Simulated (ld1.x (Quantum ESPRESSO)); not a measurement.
**A PAW potential for terbium, from input to tests**

Do these settings give a usable potential? It is generated, then checked for transferability, scattering, ghosts and hardness.

Method: ld1.x (Quantum ESPRESSO) 7.5, PBE, scalar-relativistic.

**1. The atom and the settings**

The settings as typed:

| Quantity | Value |
| --- | --- |
| element | terbium (Tb, Z = 65) |
| type | PAW |
| frozen core | [Kr] 4d10 |
| valence charge | 19 |
| reference configuration | 4f9 5s2 5p6 5d0 6s0.5 6p0 (charge +1.5) |
| partial waves | 5s (bound): rcut 2.00, rcutus 2.65 bohr; 6s (bound): rcut 2.00, rcutus 2.65 bohr; 5p (bound): rcut 2.05, rcutus 2.35 bohr; 6p (bound, empty): rcut 2.05, rcutus 2.35 bohr; 5d (bound, empty): rcut 2.40, rcutus 3.10 bohr; 5d channel at -0.35 Ry: rcut 2.40, rcutus 3.10 bohr; 4f (bound): rcut 1.10, rcutus 1.30 bohr; 4f channel at 1.8 Ry: rcut 1.10, rcutus 1.30 bohr |
| local potential | all-electron potential smoothed inside 3.10 bohr (lloc = -1) |
| core correction | Bessel-smoothed model core, default radius (core density twice the valence density) |
| augmentation charge | PSQ, inside the norm-conserving radii |

An earlier all-electron run gives the scale for the radii.

All-electron outer shells of the reference configuration (PBE, scalar-relativistic, ld1.x):

```tsv
shell	level (eV)	outermost node (bohr)	outermost maximum (bohr)
4p	-290.29	0.28	0.53
4d	-156.85	0.26	0.55
5s	-57.54	0.64	1.18
5p	-34.84	0.69	1.35
4f	-12.98	–	0.56
6s	-11.50	1.59	3.20
5d	-10.17	0.78	1.99
6p	-7.76	1.91	4.06
```

**2. Generating the potential**

Tb.in

```
 &input
   title='Tb', zed=65., rel=1, dft='PBE', iswitch=3,
   config='[Xe] 4f9 5d0 6s0.5 6p0',
   nld=4, rlderiv=3.35, eminld=-6.0, emaxld=5.0, deld=0.02
 /
 &inputp
   pseudotype=3, lpaw=.true., tm=.true., lloc=-1, rcloc=3.10,
   nlcc=.true., new_core_ps=.true.,
   which_augfun='PSQ', rmatch_augfun_nc=.true.,
   file_pseudopw='Tb.UPF', file_wfcaegen='ae.wfc', file_wfcncgen='nc.wfc', file_beta='beta', file_chi='chi', file_wfcusgen='us.wfc'
 /
8
5S  1  0   2.00   0.00  2.00  2.65  0.0
6S  2  0   0.50   0.00  2.00  2.65  0.0
5P  2  1   6.00   0.00  2.05  2.35  0.0
6P  3  1   0.00   0.00  2.05  2.35  0.0
5D  3  2   0.00   0.00  2.40  3.10  0.0
5D  3  2   0.00  -0.35  2.40  3.10  0.0
4F  4  3   9.00   0.00  1.10  1.30  0.0
4F  4  3   0.00   1.80  1.10  1.30  0.0
 &test
   configts(1)='4f9 5s2 5p6 5d0 6s0.5 6p0'
 /
```

Command:

```
$ ld1.x < Tb.in > Tb.out
```

What the program wrote to Tb.out (without the banner and most projector matrices):

```text
     Program LD1 v.7.5
     --------------------------- All-electron run ----------------------------

     Tb
     scalar relativistic calculation

     atomic number is 65.00
     dft =PBE   lsd =0 sic =0 latt =0  beta=0.20 tr2=1.0E-14
     Exchange-correlation= PBE
                           (   1   4   3   4   0   0   0)
     mesh =1263 r(mesh) =  99.54529 a.u. xmin = -7.00 dx = 0.01250
     1 Ry =  13.60569312 eV, c = 137.03599908

     n l     nl                  e(Ry)          e(Ha)          e(eV)
     1 0     1S 1( 2.00)     -3812.5413     -1906.2706    -51872.2666
     2 0     2S 1( 2.00)      -632.6024      -316.3012     -8606.9944
     2 1     2P 1( 6.00)      -562.1605      -281.0802     -7648.5829
     3 0     3S 1( 2.00)      -140.8722       -70.4361     -1916.6637
     3 1     3P 1( 6.00)      -119.1524       -59.5762     -1621.1505
     4 0     4S 1( 2.00)       -28.4843       -14.2422      -387.5488
     4 1     4P 1( 6.00)       -21.3358       -10.6679      -290.2885
     3 2     3D 1(10.00)       -90.8718       -45.4359     -1236.3742
     5 0     5S 1( 2.00)        -4.2289        -2.1144       -57.5370
     5 1     5P 1( 6.00)        -2.5609        -1.2805       -34.8432
     4 2     4D 1(10.00)       -11.5286        -5.7643      -156.8541
     4 3     4F 1( 9.00)        -0.9540        -0.4770       -12.9796
     5 2     5D 1( 0.00)        -0.7478        -0.3739       -10.1738
     6 0     6S 1( 0.50)        -0.8456        -0.4228       -11.5051
     6 1     6P 1( 0.00)        -0.5707        -0.2853        -7.7646

     final scf error:  6.0E-15 reached in  30 iterations

     Etot =  -23417.065806 Ry,  -11708.532903 Ha, -318605.411192 eV

     Ekin =   25206.133713 Ry,   12603.066856 Ha,  342946.920110 eV
     Encl =  -57184.309953 Ry,  -28592.154976 Ha, -778032.172664 eV
     Eh   =    9072.430055 Ry,    4536.215028 Ha,  123436.699211 eV
     Exc  =    -511.319621 Ry,    -255.659810 Ha,   -6956.857849 eV

     normalization and overlap integrals

     s(1S/1S) =  1.000000  <r> =   0.0215  <r2> =    0.0006  r(max) =   0.0136
     s(2S/2S) =  1.000000  <r> =   0.0915  <r2> =    0.0099  r(max) =   0.0772
     s(2P/2P) =  1.000000  <r> =   0.0809  <r2> =    0.0080  r(max) =   0.0632
     s(3S/3S) =  1.000000  <r> =   0.2393  <r2> =    0.0655  r(max) =   0.2205
     s(3P/3P) =  1.000000  <r> =   0.2381  <r2> =    0.0657  r(max) =   0.2150
     s(4S/4S) =  1.000000  <r> =   0.5415  <r2> =    0.3309  r(max) =   0.5031
     s(4P/4P) =  1.000000  <r> =   0.5737  <r2> =    0.3744  r(max) =   0.5289
     s(3D/3D) =  1.000000  <r> =   0.2165  <r2> =    0.0551  r(max) =   0.1761
     s(5S/5S) =  1.000000  <r> =   1.3259  <r2> =    1.9796  r(max) =   1.1772
     s(5P/5P) =  1.000000  <r> =   1.5655  <r2> =    2.7875  r(max) =   1.3507
     s(4D/4D) =  1.000000  <r> =   0.6239  <r2> =    0.4519  r(max) =   0.5491
     s(4F/4F) =  1.000000  <r> =   0.8982  <r2> =    1.1048  r(max) =   0.5561
     s(5D/5D) =  1.000000  <r> =   2.6318  <r2> =    8.2416  r(max) =   1.9900
     s(6S/6S) =  1.000000  <r> =   3.6044  <r2> =   14.5717  r(max) =   3.1999
     s(6P/6P) =  1.000000  <r> =   4.5454  <r2> =   23.1590  r(max) =   4.0577

     ------------------------ End of All-electron run ------------------------

     --------------------- Generating PAW atomic setup --------------------

      Generating local potential from pseudized AE potential:
      Matching radius rcloc =   3.1000

      Local pseudo, rcloc= 3.082 Estimated cut-off energy=     2.42 Ry

      Computing core charge for nlcc:

       r > 0.79 : true rho core
      Core charge pseudized with two Bessel functions
      Integrated core pseudo-charge :  26.69
      Wfc-us  5S rcutus= 2.653  Estimated cut-off energy=     8.26 Ry
      Wfc-us  6S rcutus= 2.653  Estimated cut-off energy=    16.94 Ry
      Wfc-us  5P rcutus= 2.341  Estimated cut-off energy=    15.41 Ry
      Wfc-us  6P rcutus= 2.341  Estimated cut-off energy=    28.24 Ry
      Wfc-us  5D rcutus= 3.082  Estimated cut-off energy=    12.16 Ry
      Wfc-us  5D rcutus= 3.082  Estimated cut-off energy=    14.88 Ry
      Wfc-us  4F rcutus= 1.285  Estimated cut-off energy=    95.88 Ry
      Wfc-us  4F rcutus= 1.285  Estimated cut-off energy=   159.91 Ry

     Required augmentation: PSQ   radius:    3.100000

     Q pseudized with Bessel functions
     Expected ecutrho=     550.4372 due to l1=  3   l2=  3

     Estimated PAW energy = -727.656346 Ryd

     The PAW screened D coefficients
    -2.08490     0.79360     0.00000     0.00000     0.00000     0.00000
     0.00000     0.00000
     0.79360     0.32472     0.00000     0.00000     0.00000     0.00000
     0.00000     0.00000
     0.00000     0.00000    -1.69784    -0.39830     0.00000     0.00000
     0.00000     0.00000
     0.00000     0.00000    -0.39830    -0.34101     0.00000     0.00000
     0.00000     0.00000
     0.00000     0.00000     0.00000     0.00000    -0.42720    -0.27769
     0.00000     0.00000
     0.00000     0.00000     0.00000     0.00000    -0.27769    -0.17919
     0.00000     0.00000
     0.00000     0.00000     0.00000     0.00000     0.00000     0.00000
    -6.30487    -4.75506
     0.00000     0.00000     0.00000     0.00000     0.00000     0.00000
    -4.75506    -9.48998

     The PAW descreened D coefficients (US)
    -1.18721    -0.63056     0.00000     0.00000     0.00000     0.00000
     0.00000     0.00000
    -0.63056    -2.08661     0.00000     0.00000     0.00000     0.00000
     0.00000     0.00000
     0.00000     0.00000    -1.42212    -0.88773     0.00000     0.00000
     0.00000     0.00000
     0.00000     0.00000    -0.88773    -0.99340     0.00000     0.00000
     0.00000     0.00000
     0.00000     0.00000     0.00000     0.00000    -0.29488    -0.07896
     0.00000     0.00000
     0.00000     0.00000     0.00000     0.00000    -0.07896     0.00364
     0.00000     0.00000
     0.00000     0.00000     0.00000     0.00000     0.00000     0.00000
    -3.99727    -3.49880
     0.00000     0.00000     0.00000     0.00000     0.00000     0.00000
    -3.49880   -12.23804

     ------------------- End of pseudopotential generation -------------------

     [... the all-electron block is printed once more ...]


     Computing logarithmic derivative in   3.34305
     Computing logarithmic derivative in   3.34305
     Computing the partial wave expansion
     R is outside the sphere for l=    0 j= 0.00
     R is outside the sphere for l=    0 j= 0.00
     R is outside the sphere for l=    1 j= 0.00
     R is outside the sphere for l=    1 j= 0.00
     R is outside the sphere for l=    2 j= 0.00
     R is outside the sphere for l=    2 j= 0.00
     R is outside the sphere for l=    3 j= 0.00
     R is outside the sphere for l=    3 j= 0.00

     ---------------------- Testing the pseudopotential ----------------------

     Tb
     scalar relativistic calculation

     atomic number is 65.00   valence charge is 19.00
     dft = SLA  PW   PBX  PBC   lsd =0 sic =0 latt =0  beta=0.20 tr2=1.0E-14
     mesh =1263 r(mesh) =  99.54529 xmin = -7.00 dx = 0.01250

     n l     nl             e AE (Ry)        e PS (Ry)    De AE-PS (Ry)
     4 3     4F   1( 9.00)       -0.95398       -0.95398       -0.00000
     1 0     5S   1( 2.00)       -4.22889       -4.22889       -0.00000
     2 1     5P   1( 6.00)       -2.56093       -2.56092       -0.00000
     3 2     5D   1( 0.00)       -0.74776       -0.74776        0.00000
     2 0     6S   1( 0.50)       -0.84561       -0.84561        0.00000
     3 1     6P   1( 0.00)       -0.57069       -0.57069        0.00000

     eps = 7.7E-16  iter =  6

     Etot =  -23417.065806 Ry,  -11708.532903 Ha, -318605.411192 eV
     Etotps =  -727.656346 Ry,    -363.828173 Ha,   -9900.268947 eV

     Ekin =     492.198112 Ry,     246.099056 Ha,    6696.696468 eV
     Encl =    -939.679162 Ry,    -469.839581 Ha,  -12784.986313 eV
     Ehrt =     231.144333 Ry,     115.572166 Ha,    3144.878861 eV
     Ecxc =    -511.319629 Ry,    -255.659815 Ha,   -6956.857963 eV
     (Ecc =    -101.658013 Ry,     -50.829007 Ha,   -1383.127729 eV)

     ---------------------- End of pseudopotential test ----------------------
```

It took 2.8 s on 1 thread of Intel Xeon 6975P-C, shared host. (Generation and the later configuration tests together.)

Partial waves on a coarse radial grid (AE all-electron, PS pseudo):

```csv
r (bohr),6p AE,6p PS
0.155,-0.0944,-0.0265
0.310,0.0544,-0.0996
0.465,0.1462,-0.2015
0.620,0.0507,-0.3079
0.775,-0.0900,-0.3947
0.930,-0.1964,-0.4432
1.085,-0.2493,-0.4450
1.240,-0.2541,-0.4021
1.395,-0.2229,-0.3252
1.550,-0.1678,-0.2294
1.705,-0.0987,-0.1289
1.860,-0.0229,-0.0337
2.015,0.0542,0.0521
2.170,0.1291,0.1290
2.325,0.1994,0.1994
2.480,0.2637,0.2637
2.635,0.3213,0.3213
2.790,0.3718,0.3718
2.945,0.4150,0.4150
3.100,0.4512,0.4512
3.255,0.4805,0.4805
3.410,0.5034,0.5034
3.565,0.5204,0.5204
3.720,0.5319,0.5319
3.875,0.5384,0.5384
4.030,0.5405,0.5405
```

**3. Testing the new file in other configurations**

Tb.test.in

```
 &input
   title='Tb', zed=65., rel=1, dft='PBE', iswitch=2,
   config='[Xe] 4f9 5d0 6s0.5 6p0'
 /
 &test
   file_pseudo='Tb.UPF', nconf=8,
   configts(1)='4f9 5s2 5p6 5d0 6s0.5 6p0',
   configts(2)='4f9 5s2 5p6 5d0 6s2 6p0',
   configts(3)='4f9 5s2 5p6 5d0 6s1 6p0',
   configts(4)='4f9 5s2 5p6 5d0 6s0 6p0',
   configts(5)='4f8 5s2 5p6 5d0 6s0 6p0',
   configts(6)='4f9 5s2 5p6 5d0 6s0 6p2',
   configts(7)='4f9 5s2 5p6 5d0.5 6s1.5 6p0',
   configts(8)='4f8 5s2 5p6 5d1 6s1 6p0'
 /
```

Command:

```
$ ld1.x < Tb.test.in > Tb.test.out
```

Tb.test.out, the pseudopotential blocks, each with the warnings that came before it:

```text
     ---------------------- Testing the pseudopotential ----------------------

     Tb
     scalar relativistic calculation

     atomic number is 65.00   valence charge is 19.00
     dft =SLA  PW   PBX  PBC   lsd =0 sic =0 latt =0  beta=0.20 tr2=1.0E-14
     mesh =1263 r(mesh) =  99.54529 xmin = -7.00 dx = 0.01250

     n l     nl             e AE (Ry)        e PS (Ry)    De AE-PS (Ry)
     4 3     4F   1( 9.00)       -0.95398       -0.95398       -0.00000
     1 0     5S   1( 2.00)       -4.22889       -4.22889       -0.00000
     2 1     5P   1( 6.00)       -2.56093       -2.56092       -0.00000
     3 2     5D   1( 0.00)       -0.74776       -0.74776        0.00000
     2 0     6S   1( 0.50)       -0.84561       -0.84561        0.00000
     3 1     6P   1( 0.00)       -0.57069       -0.57069        0.00000

     eps = 7.3E-16  iter =  6

     Etot =  -23417.065806 Ry,  -11708.532903 Ha, -318605.411192 eV
     Etotps =  -727.656347 Ry,    -363.828173 Ha,   -9900.268950 eV

     Ekin =     492.198112 Ry,     246.099056 Ha,    6696.696467 eV
     Encl =    -939.679162 Ry,    -469.839581 Ha,  -12784.986315 eV
     Ehrt =     231.144333 Ry,     115.572167 Ha,    3144.878862 eV
     Ecxc =    -511.319629 Ry,    -255.659815 Ha,   -6956.857964 eV
     (Ecc =    -101.658013 Ry,     -50.829007 Ha,   -1383.127729 eV)

     ---------------------- End of pseudopotential test ----------------------

     Warning: n=1, l=0 expected 0 nodes, found 1
     Warning: n=4, l=3 expected 0 nodes, found 1
     ---------------------- Testing the pseudopotential ----------------------

     Tb
     [...]
     n l     nl             e AE (Ry)        e PS (Ry)    De AE-PS (Ry)
     4 3     4F   1( 9.00)       -0.22265       -0.22422        0.00157
     1 0     5S   1( 2.00)       -3.48997       -3.49003        0.00006
     2 1     5P   1( 6.00)       -1.82491       -1.82473       -0.00018
     3 2     5D   1( 0.00)       -0.09556       -0.09539       -0.00017
     2 0     6S   1( 2.00)       -0.27228       -0.27239        0.00011
     3 1     6P   1( 0.00)       -0.08613       -0.08611       -0.00002

     eps = 4.0E-15  iter = 16

     Etot =  -23417.890058 Ry,  -11708.945029 Ha, -318616.625721 eV
     Etotps =  -728.481008 Ry,    -364.240504 Ha,   -9911.489047 eV
     dEtot_ae =      -0.824253 Ry
     dEtot_ps =      -0.824662 Ry,   Delta E=       0.000409 Ry

     [...]
     ---------------------- End of pseudopotential test ----------------------

     ---------------------- Testing the pseudopotential ----------------------

     Tb
     [...]
     n l     nl             e AE (Ry)        e PS (Ry)    De AE-PS (Ry)
     4 3     4F   1( 9.00)       -0.68946       -0.69002        0.00056
     1 0     5S   1( 2.00)       -3.96157       -3.96155       -0.00001
     2 1     5P   1( 6.00)       -2.29533       -2.29525       -0.00008
     3 2     5D   1( 0.00)       -0.51132       -0.51125       -0.00007
     2 0     6S   1( 1.00)       -0.64230       -0.64233        0.00003
     3 1     6P   1( 0.00)       -0.39677       -0.39675       -0.00001

     eps = 2.8E-15  iter = 14

     Etot =  -23417.437082 Ry,  -11708.718541 Ha, -318610.462666 eV
     Etotps =  -728.027767 Ry,    -364.013883 Ha,   -9905.322380 eV
     dEtot_ae =      -0.371276 Ry
     dEtot_ps =      -0.371420 Ry,   Delta E=       0.000144 Ry

     [...]
     ---------------------- End of pseudopotential test ----------------------

     ---------------------- Testing the pseudopotential ----------------------

     Tb
     [...]
     n l     nl             e AE (Ry)        e PS (Ry)    De AE-PS (Ry)
     4 3     4F   1( 9.00)       -1.23653       -1.23612       -0.00041
     1 0     5S   1( 2.00)       -4.51437       -4.51455        0.00018
     2 1     5P   1( 6.00)       -2.84375       -2.84391        0.00017
     3 2     5D   1( 0.00)       -0.99868       -0.99879        0.00010
     2 0     6S   1( 0.00)       -1.05344       -1.05353        0.00009
     3 1     6P   1( 0.00)       -0.73916       -0.73922        0.00006

     eps = 7.0E-15  iter = 12

     Etot =  -23416.590081 Ry,  -11708.295041 Ha, -318598.938631 eV
     Etotps =  -727.180438 Ry,    -363.590219 Ha,   -9893.793883 eV
     dEtot_ae =       0.475724 Ry
     dEtot_ps =       0.475909 Ry,   Delta E=      -0.000184 Ry

     [...]
     ---------------------- End of pseudopotential test ----------------------
```

4 tests gave no usable energy difference (4f8 5s2 5p6 5d0 6s0 6p0; 4f9 5s2 5p6 5d0 6s0 6p2; 4f9 5s2 5p6 5d0.5 6s1.5 6p0; 4f8 5s2 5p6 5d1 6s1 6p0); the test run stopped with "negative rho".

The tests as a table, with energies relative to 4f9 5s2 5p6 5d0 6s0.5 6p0. A star marks tests that logged a warning.

```tsv
valence configuration	charge	ΔE all-electron (eV)	error AE − PS (meV)
4f9 5s2 5p6 5d0 6s2 6p0 *	0	-11.215	+5.6
4f9 5s2 5p6 5d0 6s1 6p0	+1	-5.051	+2.0
4f9 5s2 5p6 5d0 6s0 6p0	+2	6.473	-2.5
```

**4. Scattering by logarithmic derivatives**

Taken from the files of the generation run. The phase is arctan(r·u′/u) with u = r·R, unwrapped, with energies in Ry. A pole is an energy at which the radial function vanishes at the test radius. The pseudo phase is shifted by a multiple of π to meet the all-electron one at the reference energy. Levels narrower than the energy grid can be missing from the poles. The last column is the largest difference on the grid between −1 and +1 Ry.

```tsv
channel	radius (bohr)	reference (Ry)	poles AE	poles PS	window around the reference with phases within 0.05 rad (Ry)	largest difference near zero (rad)
s	3.34	-0.85	-4.22, 0.67	-4.22, 0.62, 4.62	below 1.8	0.009
p	3.34	-0.57	-2.51, 1.72	-2.51, 1.72	below 4.0	0.000
d	3.34	-0.75	-0.32, 3.65	-0.32, 3.73	the whole range	0.000
f	3.34	-0.95	-0.94, 2.00	-0.94, 2.00	below 3.5	0.016
```

Phases (rad) along the scan:

```csv
E (Ry),f AE,f PS,d AE,d PS
-6.00,1.448,1.448,1.440,1.440
-5.48,1.442,1.442,1.433,1.433
-4.96,1.435,1.435,1.425,1.425
-4.44,1.427,1.427,1.415,1.415
-3.92,1.418,1.418,1.403,1.403
-3.40,1.407,1.407,1.386,1.386
-2.88,1.392,1.392,1.364,1.364
-2.36,1.373,1.373,1.330,1.330
-1.84,1.345,1.345,1.269,1.269
-1.32,1.297,1.298,1.101,1.101
-0.80,-1.839,-1.838,-0.632,-0.632
-0.28,-1.997,-1.995,-1.592,-1.592
0.24,-2.406,-2.398,-1.773,-1.773
0.76,-3.922,-3.913,-1.998,-1.997
1.28,-4.506,-4.505,-2.879,-2.867
1.80,-4.672,-4.672,-4.232,-4.222
2.32,-4.768,-4.767,-4.519,-4.514
2.84,-4.864,-4.860,-4.626,-4.621
3.36,-5.040,-5.017,-4.686,-4.681
3.88,-5.923,-5.643,-4.732,-4.724
4.40,-7.435,-7.295,-4.774,-4.763
4.92,-7.680,-7.630,-4.822,-4.804
```

**5. Cutoff and ghost test in a Bessel basis**

A separate test, outside the generator: the pseudo-atom's Hamiltonian at the reference potential is diagonalised in spherical Bessel functions j_l(qr) that vanish at 20 bohr, with q² up to the cutoff.

All-electron valence levels (Ry): 5s -4.2289, 6s -0.8456, 5p -2.5609, 6p -0.5707, 5d -0.7478, 4f -0.9540. The lowest levels of each channel (Ry) by cutoff; the last column sums, over occupied levels, occupation times the distance from the level at 400 Ry. A positive value at high cutoff is not a bound level.

```csv
cutoff (Ry),s #1,s #2,p #1,p #2,d #1,f #1,Σ f·Δε (mRy)
8,-4.2282,-0.8005,-2.5177,-0.5380,-0.7430,-0.1881,7177.0
21,-4.2289,-0.8456,-2.5606,-0.5697,-0.7479,-0.1924,6856.5
45,-4.2289,-0.8458,-2.5609,-0.5708,-0.7479,-0.7727,1632.0
70,-4.2289,-0.8458,-2.5610,-0.5708,-0.7479,-0.9418,110.4
110,-4.2289,-0.8458,-2.5610,-0.5708,-0.7479,-0.9530,9.1
120,-4.2289,-0.8458,-2.5610,-0.5708,-0.7479,-0.9535,4.6
180,-4.2289,-0.8458,-2.5610,-0.5708,-0.7479,-0.9539,0.9
230,-4.2289,-0.8458,-2.5610,-0.5708,-0.7479,-0.9540,0.4
400,-4.2289,-0.8458,-2.5610,-0.5708,-0.7479,-0.9540,0.0
```

The sum stays within 10 mRy from 110 Ry and within 1 mRy from 180 Ry. The sum leaves out empty levels, which can need more. Ghost test: no level below the all-electron spectrum of its channel (s, p, d, f tested).

**6. What came out**

| quantity | value |
| --- | --- |
| cutoffs for 10 and 1 mRy, occupied levels | 110 Ry and 180 Ry |
| bound ghosts | none found |
| largest test error (AE − PS) | +5.6 meV, for 4f9 5s2 5p6 5d0 6s2 6p0 (this test logged a warning) (4 tests unsolved) |
| largest phase difference near zero energy, channels read | 0.016 rad |
| lowest eigenvalue of the overlap (Bessel basis) | 0.128 (p) |
| density cutoff estimated by the generator | 550 Ry |

What this shows: The worst unpolarised test, 4f9 5s2 5p6 5d0 6s2 6p0, is off by 5.6 meV on 11.2 eV; by total energies transferability rates as good where solved. The test run broke off, so later configurations gave nothing; the verdict rests on few tests. It counts as hard, with 110 Ry needed at the looser tolerance. The slowest occupied level is 4f: taken alone it needs 120 Ry to come within 1 mRy, against 15 Ry for 6s. No bound ghost shows below the valence levels. Near zero energy the phases of the channels with partial waves agree within 0.016 rad.
